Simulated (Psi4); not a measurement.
**InI3 (indium triiodide) at PBE0/def2-SVP (core potential)**

What is the energy change on altering one bond length of InI3 (indium triiodide) at PBE0/def2-SVP (core potential)? 

Program for the calculation: Psi4 1.11.

1 further run of the same task is left out (set aside as unsound or not needed).

## Step 1: Starting point

InI3: 4 atoms, total charge 0, spin state singlet. SMILES: `[I][In]([I])[I]`. Geometry: relaxed at PBE0-D4/def2-TZVP.

Bond lengths: I1–In2 2.637 Å, In2–I3 2.637 Å, In2–I4 2.637 Å. Angles: I1–In2–I3 120.0°, I1–In2–I4 120.0°, I3–In2–I4 120.0°.

## Step 2: A single-point energy at PBE0/def2-SVP (core potential)

File run_ase.py:

```python
import numpy as np
from ase.calculators.psi4 import Psi4
from ase import Atoms

mol = Atoms(['I', 'In', 'I', 'I'], positions=[
    [-0.247070, 0.395470, 2.595870],
    [0.000010, -0.000010, -0.000050],
    [1.245560, -2.145960, -0.894320],
    [-0.998500, 1.750510, -1.701490],
])
calc = Psi4(atoms=mol, method='pbe0', basis='def2-SVP', memory='2200MB', num_threads=1, charge=0, multiplicity=1, label='i3in')
calc.psi4.set_options({'puream': True, 'e_convergence': 1e-09, 'd_convergence': 1e-08, 'scf_type': 'pk', 'dft_radial_points': 99, 'dft_spherical_points': 590})
mol.calc = calc

print(f'energy: {mol.get_potential_energy():.6f} eV')
```

Launch:

```bash
$ python run_ase.py
```

i3in.dat:

```text
[...]
    !!!  WARNING: ECP capability is in beta. Please check occupations closely.  !!!
[...]
  Running in c1 symmetry.
[...]
  Nuclear repulsion =  533.202809596718794
[...]
  Multiplicity = 1
[...]
  Nalpha       = 48
  Nbeta        = 48
[...]
    Number of basis functions: 104
[...]
   @RKS iter   1: -1083.06206985477320   -8.84630e+00   7.56137e-03 ADIIS/DIIS
[...]
   @RKS iter  11: -1083.44177272825004   -2.04636e-12   1.45778e-09 DIIS
[...]
    Orbital Energies [Eh]
    ---------------------
    Doubly Occupied:
       1A     -6.910961     2A     -6.910960     3A     -6.910955
       4A     -4.925657     5A     -4.925656     6A     -4.925650
       7A     -4.915620     8A     -4.915618     9A     -4.915615
      10A     -4.914396    11A     -4.914395    12A     -4.914391
      13A     -4.783743    14A     -3.181546    15A     -3.176538
      16A     -3.176537    17A     -1.952730    18A     -1.952726
      19A     -1.952724    20A     -1.949686    21A     -1.949683
      22A     -1.949674    23A     -1.948654    24A     -1.948653
      25A     -1.948648    26A     -1.940021    27A     -1.940018
      28A     -1.940016    29A     -1.939994    30A     -1.939993
      31A     -1.939988    32A     -0.853955    33A     -0.852659
      34A     -0.852658    35A     -0.848009    36A     -0.848009
[...]
  @RKS Final Energy: -1083.44177272825004
   => Energetics <=
    Nuclear Repulsion Energy =            533.2028095967187937
    One-Electron Energy =               -2953.2020157830083917
    Two-Electron Energy =                1400.2641337049208232
    DFT Exchange-Correlation Energy =     -63.7067002468812191
    Empirical Dispersion Energy =           0.0000000000000000
    VV10 Nonlocal Energy =                  0.0000000000000000
    Total Energy =                      -1083.4417727282498163
[...]
 Multipole Moments:
 ------------------------------------------------------------------------------------
     Multipole            Electronic (a.u.)      Nuclear  (a.u.)        Total (a.u.)
 ------------------------------------------------------------------------------------
 L = 1.  Multiply by 2.5417464519 to convert [e a0] to [Debye]
 Dipole X            :          0.0000508           -0.0000317            0.0000192
 Dipole Y            :         -0.0000662            0.0000396           -0.0000266
 Dipole Z            :         -0.0002707            0.0001662           -0.0001044
 Magnitude           :                                                    0.0001095
[...]
```

On the terminal:

```text
energy: -29481.952313 eV
```

It took 16 s on 1 thread of Intel Xeon Platinum 8259CL at 2.50GHz (Skylake/Cascade Lake), shared host; peak memory 0.88 GiB.

## Step 3: The distorted shape: energy and gradient at PBE0/def2-SVP (core potential)

File calc.in:

```
memory 2200 MB

molecule {
  0 1
  I     -0.433910     0.717376     2.730016
  In    -0.186830     0.321896     0.134096
  I      1.245560    -2.145960    -0.894320
  I     -1.185340     2.072416    -1.567344
  symmetry c1
  no_reorient
  no_com
}

set {
  basis def2-SVP
  puream true
  e_convergence 1e-09
  d_convergence 1e-08
  scf_type pk
  dft_radial_points 99
  dft_spherical_points 590
}

energy_value, wavefunction = gradient("pbe0", return_wfn=True)
oeprop(wavefunction, "MAYER_INDICES", "WIBERG_LOWDIN_INDICES", "MULLIKEN_CHARGES", title="PBE0")
```

Launch:

```bash
$ psi4 -n 1 calc.in calc.out
```

calc.out (excerpt; [...] marks lines left out):

```text
[...]
  Running in c1 symmetry.
[...]
  Nuclear repulsion =  509.251284337309926
[...]
  Multiplicity = 1
[...]
  Nalpha       = 48
  Nbeta        = 48
[...]
    Number of basis functions: 104
[...]
   @RKS iter   1: -1083.01508267254371   -8.97036e+00   7.75056e-03 DIIS/ADIIS
[...]
   @RKS iter  12: -1083.42566640254631   -2.50111e-12   4.97576e-09 DIIS
[...]
  @RKS Final Energy: -1083.42566640254631
   => Energetics <=
    Nuclear Repulsion Energy =            509.2512843373099258
    One-Electron Energy =               -2905.2072946780845086
    Two-Electron Energy =                1376.1938627052334141
    DFT Exchange-Correlation Energy =     -63.6635187670049660
    Empirical Dispersion Energy =           0.0000000000000000
    VV10 Nonlocal Energy =                  0.0000000000000000
    Total Energy =                      -1083.4256664025463124
[...]
 Multipole Moments:
 ------------------------------------------------------------------------------------
     Multipole            Electronic (a.u.)      Nuclear  (a.u.)        Total (a.u.)
 ------------------------------------------------------------------------------------
 L = 1.  Multiply by 2.5417464519 to convert [e a0] to [Debye]
 Dipole X            :         24.7293636          -25.0685021           -0.3391385
 Dipole Y            :        -42.6065498           43.1908547            0.5843049
 Dipole Z            :        -17.7558759           17.9992936            0.2434177
 Magnitude           :                                                    0.7181081
[...]
  -Total Gradient:
     Atom            X                  Y                   Z
    ------   -----------------  -----------------  -----------------
       1       -0.000313075985     0.000585817606    -0.003495645067
       2       -0.017658167757     0.030423236549     0.012680345620
       3        0.017129153324    -0.029511765512    -0.012297204547
       4        0.000841172474    -0.001495716157     0.003113300004
[...]
  Mulliken Charges: (a.u.)
   Center  Symbol    Alpha    Beta     Spin     Total
       1     I    12.56273 12.56273  0.00000 -0.12546
       2    IN    10.24276 10.24276  0.00000  0.51448
       3     I    12.63178 12.63178  0.00000 -0.26357
       4     I    12.56273 12.56273  0.00000 -0.12545
   Total alpha = 48.00000, Total beta = 48.00000, Total charge = -0.00000
  Mayer Bond Indices:
[...]
```

Wall time 40 s (1 thread of Intel Xeon Platinum 8259CL at 2.50GHz (Skylake/Cascade Lake), shared host); peak memory 0.85 GiB.

## Step 4: Results

Level: PBE0/def2-SVP (core potential).

| quantity | value |
| --- | --- |
| first shape: total energy | -1083.44177 Eh |
| first shape: dipole moment | 0.00 D |
| first shape: HOMO energy | -7.79 eV |
| first shape: LUMO energy | -3.04 eV |
| first shape: HOMO–LUMO gap | 4.76 eV |
| distorted shape: total energy | -1083.42567 Eh |
| distorted shape: dipole moment | 1.83 D |
| distorted shape: HOMO energy | -7.45 eV |
| distorted shape: LUMO energy | -3.84 eV |
| distorted shape: HOMO–LUMO gap | 3.61 eV |
| distorted shape: largest force on an atom | 1.923 eV/Å |
| energy change with the In2–I3 bond stretched from 2.637 to 3.033 Å | 0.438 eV |

With the In2–I3 bond stretched from 2.637 to 3.033 Å the energy rises by 0.44 eV (42.3 kJ/mol). The first shape isn't relaxed at this level, so the change isn't measured from a minimum. Mulliken charges (distorted shape) run from -0.26 on I3 to +0.51 on In2.
